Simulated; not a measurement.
# CH4BCl: interaction energy of a dimer with the counterpoise correction in Python

How strongly do two molecules of CH4BCl bind, and how much of that is basis error? A script is to give the interaction energy of a dimer with the counterpoise correction; the system is CH4BCl. SMILES: CBCl.

All numbers are computed with an electronic-structure code, driven from Python. Level of theory: PBE0/cc-pVDZ.

### 1 Starting point

Bond lengths: C1–B2 1.520 Å, B2–Cl3 1.826 Å, C1–H4 1.054 Å, C1–H5 1.157 Å, C1–H6 1.144 Å, B2–H7 1.201 Å. Angles: C1–B2–Cl3 118.8°, C1–B2–H7 121.5°, Cl3–B2–H7 119.7°, B2–C1–H4 111.3°, B2–C1–H5 111.5°, B2–C1–H6 112.7°, H4–C1–H5 106.5°, H4–C1–H6 109.3°, H5–C1–H6 105.2°.

No structure file is read: the coordinates are typed or built in the script.

### 2 The code

File run_dimer.py:

```python
import dft

FIRST = [
    ('C', (-0.5974, 0.3274, -0.1189)),
    ('B', (0.7604, -0.343, 0.0095)),
    ('Cl', (1.0498, -1.4847, 1.4047)),
    ('H', (-1.3669, -0.3849, -0.23)),
    ('H', (-0.6467, 1.0117, -1.05)),
    ('H', (-0.8388, 1.0094, 0.7667)),
    ('H', (1.6399, -0.136, -0.7821)),
]
SECOND = [
    ('C', (1.3107, -4.2669, -1.1123)),
    ('B', (-0.2086, -4.2314, -1.1093)),
    ('Cl', (-1.0904, -4.4296, 0.4772)),
    ('H', (1.7128, -3.4944, -0.5178)),
    ('H', (1.7368, -4.1172, -2.177)),
    ('H', (1.7298, -5.2712, -0.7609)),
    ('H', (-0.8348, -4.0785, -2.1229)),
]

def energy(atoms, ghosts=()):
    molecule = dft.Crystal.molecule()
    for symbol, xyz in atoms:
        molecule = molecule.atom(symbol, xyz)
    calc = (
        molecule.calculation()
        .basis(gaussian='cc-pVDZ')
        .functional('pbe0')
    )
    deck = calc.input()
    if ghosts:
        deck = deck.set(dft.key.basis.gaussian.ghost_atoms, [{'symbol': s, 'position_ang': list(xyz)} for s, xyz in ghosts])
    return dft.Session.from_dict(deck).plan().execute().report['free_energy_ev']

both = energy(FIRST + SECOND)
alone = energy(FIRST) + energy(SECOND)
ghosted = energy(FIRST, SECOND) + energy(SECOND, FIRST)
print(f'dimer {both:.6f} eV')
print(f'interaction, uncorrected   {96.485332 * (both - alone):8.3f} kJ/mol')
print(f'interaction, counterpoise  {96.485332 * (both - ghosted):8.3f} kJ/mol')
print(f'basis-set superposition    {96.485332 * (alone - ghosted):8.3f} kJ/mol')
```

### 3 The calls as engine input

The package turns the script's settings into the engine's input (first run):

```yaml
crystal:
  periodic: [false, false, false]
  atoms:
    - { symbol: C, position_ang: [-0.5974, 0.3274, -0.1189] }
    - { symbol: B, position_ang: [0.7604, -0.343, 0.0095] }
    - { symbol: Cl, position_ang: [1.0498, -1.4847, 1.4047] }
    - { symbol: H, position_ang: [-1.3669, -0.3849, -0.23] }
    - { symbol: H, position_ang: [-0.6467, 1.0117, -1.05] }
    - { symbol: H, position_ang: [-0.8388, 1.0094, 0.7667] }
    - { symbol: H, position_ang: [1.6399, -0.136, -0.7821] }
    - { symbol: C, position_ang: [1.3107, -4.2669, -1.1123] }
    - { symbol: B, position_ang: [-0.2086, -4.2314, -1.1093] }
    - { symbol: Cl, position_ang: [-1.0904, -4.4296, 0.4772] }
    - { symbol: H, position_ang: [1.7128, -3.4944, -0.5178] }
    - { symbol: H, position_ang: [1.7368, -4.1172, -2.177] }
    - { symbol: H, position_ang: [1.7298, -5.2712, -0.7609] }
    - { symbol: H, position_ang: [-0.8348, -4.0785, -2.1229] }
basis:
  gaussian:
    orbitals: cc-pVDZ
hamiltonian:
  xc: pbe0
```

### 4 Running it

Command:

```bash
$ python run_dimer.py
```

Standard output:

```text
dimer -28591.467386 eV
interaction, uncorrected      0.500 kJ/mol
interaction, counterpoise     2.664 kJ/mol
basis-set superposition       2.164 kJ/mol
```

Wall time 15 s (1 thread of Arm Neoverse V2, shared host); peak memory 0.35 GiB.

### 5 What changed from run to run

The engine's inputs for some of the other runs:

Run 2, against run 1:

```diff
@@ -11,7 +10,0 @@
-    - { symbol: C, position_ang: [1.3107, -4.2669, -1.1123] }
-    - { symbol: B, position_ang: [-0.2086, -4.2314, -1.1093] }
-    - { symbol: Cl, position_ang: [-1.0904, -4.4296, 0.4772] }
-    - { symbol: H, position_ang: [1.7128, -3.4944, -0.5178] }
-    - { symbol: H, position_ang: [1.7368, -4.1172, -2.177] }
-    - { symbol: H, position_ang: [1.7298, -5.2712, -0.7609] }
-    - { symbol: H, position_ang: [-0.8348, -4.0785, -2.1229] }
```

Run 3, against run 1:

```diff
@@ -4,7 +3,0 @@
-    - { symbol: C, position_ang: [-0.5974, 0.3274, -0.1189] }
-    - { symbol: B, position_ang: [0.7604, -0.343, 0.0095] }
-    - { symbol: Cl, position_ang: [1.0498, -1.4847, 1.4047] }
-    - { symbol: H, position_ang: [-1.3669, -0.3849, -0.23] }
-    - { symbol: H, position_ang: [-0.6467, 1.0117, -1.05] }
-    - { symbol: H, position_ang: [-0.8388, 1.0094, 0.7667] }
-    - { symbol: H, position_ang: [1.6399, -0.136, -0.7821] }
```

Run 5, against run 1:

```diff
@@ -4,7 +3,0 @@
-    - { symbol: C, position_ang: [-0.5974, 0.3274, -0.1189] }
-    - { symbol: B, position_ang: [0.7604, -0.343, 0.0095] }
-    - { symbol: Cl, position_ang: [1.0498, -1.4847, 1.4047] }
-    - { symbol: H, position_ang: [-1.3669, -0.3849, -0.23] }
-    - { symbol: H, position_ang: [-0.6467, 1.0117, -1.05] }
-    - { symbol: H, position_ang: [-0.8388, 1.0094, 0.7667] }
-    - { symbol: H, position_ang: [1.6399, -0.136, -0.7821] }
@@ -20,0 +14,8 @@
+    ghost_atoms:
+      - { symbol: C, position_ang: [-0.5974, 0.3274, -0.1189] }
+      - { symbol: B, position_ang: [0.7604, -0.343, 0.0095] }
+      - { symbol: Cl, position_ang: [1.0498, -1.4847, 1.4047] }
+      - { symbol: H, position_ang: [-1.3669, -0.3849, -0.23] }
+      - { symbol: H, position_ang: [-0.6467, 1.0117, -1.05] }
+      - { symbol: H, position_ang: [-0.8388, 1.0094, 0.7667] }
+      - { symbol: H, position_ang: [1.6399, -0.136, -0.7821] }
```

### 6 The runs side by side

The 5 runs, in the order started:

```csv
run,system,ghost atoms,energy (eV),SCF cycles,CPU time (s)
1,C2H8B2Cl2,not set,-28591.4674,17,6.1
2,CH4BCl,not set,-14295.7363,13,1.1
3,CH4BCl,not set,-14295.7363,13,1.1
4,CH4BCl,a list of 7,-14295.7506,13,3.3
5,CH4BCl,a list of 7,-14295.7444,13,3.2
```

Totals carry meaning only in balanced differences at one level of theory.

### 7 Results

| quantity | value |
| --- | --- |
| interaction energy, uncorrected | 0.500 kJ/mol |
| interaction energy, counterpoise | 2.664 kJ/mol |
| runs compared | 5 |

The pair is unbound at this geometry and level. Uncorrected it is 0.500 kJ/mol, with the counterpoise correction 2.664 kJ/mol; the difference, 2.164 kJ/mol, is the superposition error. In this basis both values are repulsive. What to keep in mind:
- The dimer is a generated trial pose of unrelaxed monomers, not a minimum, so the figure is no binding energy, and the basis set is small.
- This level lacks the dispersion part of the attraction (electrostatics and induction are there), which can decide the sign where the interaction is weak.
